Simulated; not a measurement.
# GdO (Fm-3m): further runs

One crystal, GdO, is run at these levels: PBEsol0, B3LYP; tasks: single point, relaxation of cell and atoms.

All numbers are computed with an electronic-structure code; they aren't measurements. Logs are shortened: lines on timing, memory, paths and dates and some standing lists are left out, and cuts for length are marked.

## Step 1: Starting point

The structure is cubic, space group Fm-3m (No. 225). The conventional cell has a = 4.707 Å, b = 4.707 Å, c = 4.707 Å, α = 90.00°, β = 90.00°, γ = 90.00°. Around Gd (site symmetry m-3m) lie 6 O at 2.35 Å. O (site symmetry m-3m) is surrounded by 6 Gd at 2.35 Å.

The cell comes from a database or a generator and needn't be the stable form of this composition.

## Step 2: Single point, PBEsol0, collinear spin, ferromagnetic start

Contents of input:

```
crystal:
  lattice:
    - [0.0, 2.35348389, 2.35348389]
    - [2.35348389, 0.0, 2.35348389]
    - [2.35348389, 2.35348389, 0.0]
  atoms:
    - { symbol: Gd, position: [0.5, 0.5, 0.5], spin: 7.0 }
    - { symbol: O, position: [0.0, 0.0, 0.0] }
hamiltonian:
  xc: { exchange: pbesol, correlation: pbesol, exx: { coeff: 0.25 } }
  pseudopotentials: { kind: paw }
magnetization:
  spin_polarized: true
kpoints:
  mp_grid: { grid: [5, 5, 5] }
scf:
  occupations: { method: fermi_dirac, width: 0.05 }
output:
  forces: true
  stress: true
  eigenvalues: true
  write_density: true
  write_potential: true
  elf: true
  volumetric_format: npy
```

Potentials or basis: built-in PAW.

Standard output:

```text
Warning: output.stress: scf.convergence.dr2_threshold = 1e-7 eV (the SCF's general default) is looser than the 2e-10 eV advised for a printed stress (1e-10 eV for each atom of the cell: 2). What an SCF threshold leaves in a stress goes as its square root, and in the free energy as the threshold itself, and one threshold admits the most on a small cell: of the crystals measured, under no hybrid functional and no lock of the moments, on runs that ended without the residual-converged pass, on stresses that held no estimate of that error, the worst erred by over 100 MPa in a component at 1e-7 eV an atom and by under 5 at 1e-10. Set scf.convergence.dr2_threshold to 2e-10 eV or tighter. The threshold is an SCF's pass mark: one that does not reach it within its budget of iterations ends unconverged, or closes short of it on a stop that the run arms, and scf.convergence.dr2_threshold's page says what that costs each kind of run
Warning: output.stress: scf.exx.energy_threshold = 1e-6 eV is looser than the 2e-8 eV advised for a stress under a hybrid functional (1e-8 eV for each atom of the cell: 2). Every SCF of the exchange loop can meet its threshold on dr2 while the loop round them stops early: no threshold on dr2 bounds what that leaves in the stress. Set scf.exx.energy_threshold to 2e-8 eV or tighter. The threshold is the loop's pass mark: a loop that does not reach it within its budget of cycles ends unconverged, and scf.exx.energy_threshold's page has the law
GPUs: using 1 of 1 available (devices: 1).
Engine: dft, x86_64-unknown-linux-gnu
Pseudopotentials: kind: paw
Pseudopotential: Gd, paw, valence charge 18, recommended cutoff 420 eV (normal), Gd.paw
Pseudopotential: O, paw, valence charge 6, recommended cutoff 420 eV (normal), O.paw
Functional definition: unnamed
  parameter a_1 = 0.25
  exchange = (1 - a_1)*pbe_x(mu = 0.12345679012345678) + a_1*exact_x
  correlation = pbe_c(beta = 0.046)
device memory: the entry about to start is reckoned to put 0.7 GiB on a device that reports 47.6 GiB free (of which the cap on the GPU budget leaves the run 18.0 GiB)
GPU FFT provider: cuFFT
GPU libraries: cuBLAS 13.8.2, cuFFT 12.4.0, cuSOLVER 12.3.4
Crystal: 2 atoms, lattice volume = 26.071 Å³
Basis set: ecut = 420 eV, 531 PW (Γ), exchange–correlation on 48×48×48 points (8 copies of the dense FFT grid, shifted against one another)
Bands: 20, of which v1, the nominal top of the filled ones, is band 12 counted from 1 (11 counted from 0)
Symmetry: 48 space group operations
Space group: Fm-3m (ITA 225), of the structure as read, at distance tolerance 3.0e-5 Å
Magnetic group: BNS 225.116 (UNI 1618), of the structure as read, at distance tolerance 3.0e-5 Å
k-points: 10 of 125
Non-local potential: Gd, projectors of the file, l = 0: 3, l = 1: 2, l = 2: 2, l = 3: 3
Non-local potential: O, projectors of the file, l = 0: 2, l = 1: 2, l = 2: 1
PAW form: soft (Blöchl's): semilocal exchange-correlation on the pseudo side does not see the compensation charge
PAW frozen core: Gd, regenerated for the run's functional, and the local potential with it (the file was generated under x = pbe(κ = 0.804, μ = 0.2195149727645171), c = pbe(β = 0.06672455060314922))
PAW frozen core: O, regenerated for the run's functional, and the local potential with it (the file was generated under x = pbe(κ = 0.804, μ = 0.2195149727645171), c = pbe(β = 0.06672455060314922))
PAW one-centre angular grid: Gd, 590 points (default); XC on 64 Gauss nodes
PAW one-centre angular grid: O, 110 points (default); XC on 64 Gauss nodes
Initial density: superposition of atomic densities (chi_scale 0.1, normalization cell, long waves kept (reshape's long-wave potential 0.00 eV rms))
Starting moments: Σ|m| = 7 μB on 1 of 2 sites
Initial wavefunctions: pseudopotential atomic-orbital guess
GPU buffer pool allocated for 13824 grid points (all kernels)
GPU transforms: local potential and band sums: pruned to the plane-wave sphere, on 24×24×24
Functional: x = pbesol(κ = 0.804, μ = 0.12345679012345678), c = pbesol(β = 0.046), warm-up for x = 0.75 pbesol(κ = 0.804, μ = 0.12345679012345678) + 0.25 exact, c = pbesol(β = 0.046)
iter 1 solved again at ethr=2.59e-2 eV; its pass at ethr=1.00e-1 eV (dr2=6.22e0 eV) is discarded
SCF iter   1: F=—  HF=-9789.967715 eV  |F-HF|=—  |Δ(HF+E_count)|=         —  Δρ=2.78e-1 (↑2.78e-1 ↓2.16e-1)  dr2=6.23e0  dr2_m=1.34e1  M=6.382 μB ∫|m|=6.595 μB  β_m=1.00  ethr=2.59e-2  ⟨swp⟩=2.1  Hψ=1779  notcnv=0
[... 68 lines left out ...]
SCF iter   3: F=—  HF=-9823.842487 eV  |F-HF|=—  |Δ(HF+E_count)|=   1.23e-7  Δρ=1.35e-5 (↑1.12e-5 ↓1.35e-5)  dr2=4.68e-6  dr2_m=1.65e-8  M=6.848 μB ∫|m|=7.003 μB  β_m=0.75  ethr=2.64e-10  ⟨swp⟩=3.6  Hψ=1181  notcnv=0
SCF iter   4: F=—  HF=-9823.842582 eV  |F-HF|=—  |Δ(HF+E_count)|=   9.47e-5  Δρ=2.49e-5 (↑2.01e-5 ↓2.49e-5)  dr2=4.57e-7  dr2_m=1.50e-8  M=6.848 μB ∫|m|=7.003 μB  β_m=0.75  ethr=2.64e-10  ⟨swp⟩=4.8  Hψ=1146  notcnv=0
SCF iter   5: F=—  HF=-9823.842582 eV  |F-HF|=—  |Δ(HF+E_count)|=   1.29e-7  Δρ=9.95e-6 (↑9.95e-6 ↓3.53e-6)  dr2=4.57e-8  dr2_m=8.99e-9  M=6.848 μB ∫|m|=7.003 μB  β_m=0.74  ethr=2.64e-10  ⟨swp⟩=4.3  Hψ=968  notcnv=0
SCF iter   6: F=—  HF=-9823.842582 eV  |F-HF|=—  |Δ(HF+E_count)|=   2.64e-9  Δρ=2.32e-6 (↑2.32e-6 ↓7.86e-7)  dr2=3.10e-8  dr2_m=2.38e-10  M=6.848 μB ∫|m|=7.003 μB  β_m=0.87  ethr=6.15e-11  ⟨swp⟩=3.2  Hψ=801  notcnv=0
SCF iter   7: F=—  HF=-9823.842582 eV  |F-HF|=—  |Δ(HF+E_count)|=  9.09e-12  Δρ=1.31e-6 (↑1.31e-6 ↓3.14e-7)  dr2=3.02e-8  dr2_m=1.04e-10  M=6.848 μB ∫|m|=7.003 μB  β_m=0.93  ethr=5.21e-12  ⟨swp⟩=3.8  Hψ=769  notcnv=0
SCF iter   8: F=—  HF=-9823.842582 eV  |F-HF|=—  |Δ(HF+E_count)|=   2.76e-7  Δρ=4.79e-6 (↑3.62e-6 ↓4.79e-6)  dr2=1.62e-8  dr2_m=5.00e-10  M=6.848 μB ∫|m|=7.003 μB  β_m=0.93  ethr=1.22e-12  ⟨swp⟩=5.4  Hψ=1300  notcnv=0
SCF iter   9: F=-9823.842582 eV  HF=-9823.842582 eV  |F-HF|=7.28e-12  |Δ(HF+E_count)|=   4.40e-9  Δρ=2.35e-7 (↑7.04e-8 ↓2.35e-7)  dr2=6.38e-10  dr2_m=2.81e-12  M=6.848 μB ∫|m|=7.003 μB  ethr=1.22e-12  ⟨swp⟩=5.1  Hψ=1079  notcnv=0
SCF 4 converged in 9 iterations: F = -9823.842582 eV  dr2 = 6.38e-10
  Residual-converged pass: ⟨swp⟩=1.8  Hψ=448  notcnv=0  max |occ|·‖R‖ = 2.4e-6 eV (tolerance 2.4e-6 eV)  dr2=6.39e-10  dr2_m=2.90e-12  dr2_onsite=9.86e-12  max |Δocc| = 2.2e-16
hybrid outer 3: dexx = +3.442e-6 eV, tail = 1.56e-8 eV, magnetization grown 1.0039 times (not accepted), Δε = 9.56e-3 eV (about 1.91e-4 eV left of the loop's levels)
GPU FFT provider: cuFFT
GPU libraries: cuBLAS 13.8.2, cuFFT 12.4.0, cuSOLVER 12.3.4
GPU buffer pool allocated for 13824 grid points (all kernels)
GPU transforms: local potential and band sums: pruned to the plane-wave sphere, on 24×24×24
Exchange kernel: α = 0.2500, full range, Wigner–Seitz truncation, v(0) = 7620.1105 eV·Å³, q-mesh 5×5×5, nearest image of the exchange supercell L = 16.64 Å, pair-density grid 15×15×15, without the augmentation charges, whose exchange is taken in its separable form by FFT convolution over the k-point mesh (sized by the pseudopotential files, 20×20×20 at the most), smooth part of the exact exchange by density-matrix convolution in up to 1.12 GiB of GPU memory as planned if the GPU has room (build and FFT work areas not counted)
Frozen-core exchange: fock
SCF iter   1: F=—  HF=-9823.842582 eV  |F-HF|=—  |Δ(HF+E_count)|=         —  Δρ=1.34e-6 (↑9.40e-7 ↓1.34e-6)  dr2=6.61e-10  dr2_m=1.43e-10  M=6.848 μB ∫|m|=7.003 μB  β_m=0.30  ethr=5.56e-10  ⟨swp⟩=3.6  Hψ=888  notcnv=0
preconditioner: auto → none  [insulator: Δε(μ)=0.562 eV  Ē_g=18.641 eV  σ=0.050 eV  W_gap=0.79  n_scr=14 (ndim 8)  ℏωp=34.1 eV  f_vac=0.000  D(μ)=0.63/eV (n_scr^D=0)]
SCF iter   2: F=-9823.842582 eV  HF=-9823.842582 eV  |F-HF|=1.64e-11  |Δ(HF+E_count)|=  2.60e-10  Δρ=3.55e-7 (↑3.55e-7 ↓3.30e-7)  dr2=6.02e-11  dr2_m=1.67e-11  M=6.848 μB ∫|m|=7.003 μB  ethr=2.53e-12  ⟨swp⟩=4.2  Hψ=945  notcnv=0
SCF 5 converged in 2 iterations: F = -9823.842582 eV  dr2 = 6.02e-11
  Residual-converged pass: ⟨swp⟩=2.4  Hψ=504  notcnv=0  max |occ|·‖R‖ = 2.4e-6 eV (tolerance 2.4e-6 eV)  dr2=6.02e-11  dr2_m=1.67e-11  dr2_onsite=1.07e-11  max |Δocc| = 2.4e-17
hybrid outer 4: dexx = +3.692e-10 eV, tail = 1.83e-10 eV, Δε = 2.77e-4 eV (about 4.51e-5 eV left of the loop's levels), ΔF = 2.76e-25 eV/Å (tail 1.19e-25)
this state was not tested for a lower state beside it, because the functional holds exact exchange (a hybrid, or Hartree-Fock), whose exchange loop this test does not read (fock_operator); the stability check (scf.self_checks: high) cannot read this state: a pseudopotential is PAW: the check reads norm-conserving sets alone
hybrid SCF converged: 4 outer / 23 inner (+16 warm-up), last move |dexx| = 3.69e-10 eV, tail = 1.83e-10 eV
Magnetization: 6.8480 μB (15.4240 up, 8.5760 down)
Absolute magnetization: 7.0032 μB (∫|ρ↑−ρ↓|, with the PAW one-centre terms)
Spin contamination: 0.1361 ħ² per cell (⟨S²⟩ above its minimum at these occupations)
Per-site moments (μB) at R_I (Å): [(6.844054916654695, 0.9708121046250001), (-0.046050619058539, 0.9708121046250001)]
Free energy (F): -9823.842582 eV
Frozen-core exchange: fock
Harris-Foulkes:  -9823.842582 eV  (|F-HF|=1.64e-11)
Internal energy: -9823.837664 eV  (E = F + TS)
E sigma→0 (E₀):  -9823.840123 eV
Entropy (-TS):   -0.004919 eV (-2.459 meV/atom)
Fermi energy:    19.845584 eV
--- Per-component energies (eV) ---
  E_band       = 82.334213
  E_kinetic    = 587.496979
  E_local      = -1761.066467  (includes V_loc(G=0)·N_el)
  E_nonlocal   = 336.702581
  E_hartree    = 734.498482
  E_xc         = -238.673416
  E_vxc        = -271.605281  (∫ρ·V_xc dr)
  E_exx        = -88.100915  (= α·E_x^exact, valence–valence)
  E_paw        = -6510.871091  (= ΣΔE_a)
  E_vpaw       = -101.991165  (= ΣTr[D̂ρ^β])
  E_aug_tail   = 0.002425  (compensation charges beyond the density's cutoff)
  E_ewald      = -2884.740540
  E_core_change = 0.914299  (= ΣΔE_core)
  E_smearing   = -0.004919  (= −TS)
  E_closure    = 0.000000  (closes the sum)
  Σ components = -9823.842582   (vs F -9823.842582, Δ=0.00e0)
--- Forces (eV/Å), atoms counted from 1 ---
  atom   1  Gd    -0.00000000    -0.00000000     0.00000000
  atom   2  O      0.00000000     0.00000000     0.00000000
  max |Σ_I F_I| component: 2.73e-25 eV/Å
--- Stress (GPa, compression-positive) ---
       13.789804       0.000000       0.000000
        0.000000      13.789804       0.000000
        0.000000       0.000000      13.789804
  P = ⅓ Tr σ = 13.7898 GPa (137.898 kbar)
--- Band table (eV; the first three rows and the last of 20) ---
  k-point 0 ↑: bands = ["-29.3254", "-4.8435", "-4.8435", "-4.8435", "-3.9119", "10.7491", "10.7491", "10.7491", "11.3521", "11.6631", "11.6631", "11.6631", "14.1038", "14.1038", "14.1038", "20.7699", "20.8700", "20.8700", "20.8700", "23.7173"]
  k-point 1 ↑: bands = ["-29.2472", "-6.5063", "-4.8932", "-4.8932", "-2.3908", "10.5163", "10.7801", "10.7801", "11.4015", "11.5848", "11.5848", "11.6648", "12.8330", "13.1190", "13.1190", "20.9640", "21.9972", "21.9972", "22.7692", "25.4699"]
  k-point 2 ↑: bands = ["-29.1160", "-7.8328", "-4.9696", "-4.9696", "-1.2964", "9.9041", "10.9296", "10.9296", "11.4704", "11.4793", "11.4793", "11.6677", "11.7131", "11.8191", "11.8191", "22.1280", "24.3591", "24.3591", "25.5970", "28.6091"]
  k-point 9 ↓: bands = ["-25.7946", "-5.7732", "-3.6635", "-3.4807", "-1.2506", "11.2308", "12.4219", "12.8988", "19.3506", "22.4394", "23.9758", "23.9801", "24.2645", "24.3562", "24.3873", "24.8508", "25.1341", "26.5045", "28.1026", "29.5091"]
```

Run time: 19 s. Hardware: 1 × NVIDIA H100 80GB HBM3 with 2 threads of AMD EPYC 7R13 (Zen 3), shared host; peak memory 1.5 GiB.

Results:

```
Free energy            : -9823.8426 eV
Pressure               : 13.8 GPa
Band gap on the k mesh : none (metal or under the smearing width)
Net moment             : 6.85 μB per cell
Absolute moment        : 7.00 μB per cell
Site moments           : Gd +6.84; O -0.05 μB
```

Levels at points of the mesh, in eV from the Fermi level:
Spin up:
| k point | band 11 | band 12 | band 13 | band 14 | band 15 | band 16 | band 17 | band 18 | band 19 | band 20 |
| --- | --- | --- | --- | --- | --- | --- | --- | --- | --- | --- |
| (0.00, 0.00, 0.00) | -8.18 | -8.18 | -5.74 | -5.74 | -5.74 | 0.92 | 1.02 | 1.02 | 1.02 | 3.87 |
Spin down:
```
           k point  band 4  band 5  band 6  band 7  band 8  band 9  band 10  band 11  band 12  band 13
(0.00, 0.00, 0.00)  -22.26  -22.26   -6.99   -6.99   -6.99    1.20     1.75     1.75     1.75     3.02
```

Caveat: the k mesh is coarse (spacing up to 0.46 Å⁻¹), so the values aren't converged, least of all with exact exchange; the magnetic or orbital state may not be the lowest; the pressure holds a Pulay correction of +0.4 GPa for the finite cutoff; spin-orbit coupling is left out, which moves the levels of the heavy elements; a cell with one magnetic atom can't hold antiferromagnetic order, which such compounds often take; the PAW data sets come from PBE, with cores solved anew for the run's functional, which leaves a small shift of forces and pressure; the thresholds are loose for stress. The state reached can hang on the start; a lower one may exist.

## Step 3: Relaxation of cell and atoms, PBEsol0, collinear spin, ferromagnetic start

input, as its differences from that of step 2:

```diff
@@ -21,5 +21,5 @@
   eigenvalues: true
-  write_density: true
-  write_potential: true
-  elf: true
-  volumetric_format: npy
+relax:
+  f_tol: 0.01
+  max_steps: 40
+  cell: { stress_tol: 0.05 }
```

Potentials or basis: built-in PAW.

Wall time 2.3 min (1 × NVIDIA H100 80GB HBM3 with 2 threads of AMD EPYC 7R13 (Zen 3), shared host); peak memory 1.6 GiB.

Results (log left out):

```yaml
Free_energy: -9823.9166 eV
Relaxed_volume: 13.98 Å³/atom
Relaxed_cell: a = 3.407 Å, b = 3.407 Å, c = 3.407 Å, α = 60.00°, β = 60.00°, γ = 60.00°
Space_group_after_relaxing_to_0.05_Å: Fm-3m (No. 225)
Energy_gained_by_relaxing: 37.0 meV/atom
Ionic_steps: 7
Pressure_after_relaxing: 0.0 GPa
Band_gap_on_the_k_mesh: none (metal or under the smearing width)
Net_moment: 6.85 μB per cell
Absolute_moment: 7.01 μB per cell
Site_moments: Gd +6.86; O -0.05 μB
```

The path:
| step | energy change (eV) | largest force (eV/Å) | volume (Å³) |
| --- | --- | --- | --- |
| 1 | 0.0000 | 0.0000 | 26.07 |
| 2 | -0.0313 | 0.0000 | 29.23 |
| 3 | -0.0670 | 0.0000 | 28.01 |
| 4 | -0.0675 | 0.0000 | 27.89 |
| 5 | -0.0735 | 0.0000 | 27.89 |
| 6 | -0.0735 | 0.0000 | 27.96 |
| 7 | -0.0740 | 0.0000 | 27.96 |

Final structure:
```xyz
2
Lattice="0.0000 2.4090 2.4090 2.4090 0.0000 2.4090 2.4090 2.4090 0.0000" Properties=species:S:1:pos:R:3 pbc="T T T"
Gd    2.4090    2.4090    2.4090
O     0.0000    0.0000    0.0000
```

Levels at points of the mesh, in eV from the Fermi level:
Spin up:
```tsv
k point	band 13	band 14	band 15	band 16	band 17	band 18
(0.00, 0.00, 0.00)	-5.83	-5.83	-5.83	-0.18	1.02	1.02
```
Spin down:
```tsv
k point	band 6	band 7	band 8	band 9	band 10	band 11
(0.00, 0.00, 0.00)	-6.82	-6.82	-6.82	0.63	1.72	1.72
```

Caveat: the k mesh is coarse (spacing up to 0.46 Å⁻¹), so the values aren't converged, least of all with exact exchange; the magnetic or orbital state may not be the lowest; the plane-wave basis is chosen anew once the cell has moved, so the energies of steps on either side of that aren't comparable; the pressure holds a Pulay correction of +0.3 GPa for the finite cutoff; spin-orbit coupling is left out, which moves the levels of the heavy elements; a cell with one magnetic atom can't hold antiferromagnetic order, which such compounds often take; the PAW data sets come from PBE, with cores solved anew for the run's functional, which leaves a small shift of forces and pressure. The state reached can hang on the start; a lower one may exist.

(Part 1 of 2 ends here.)
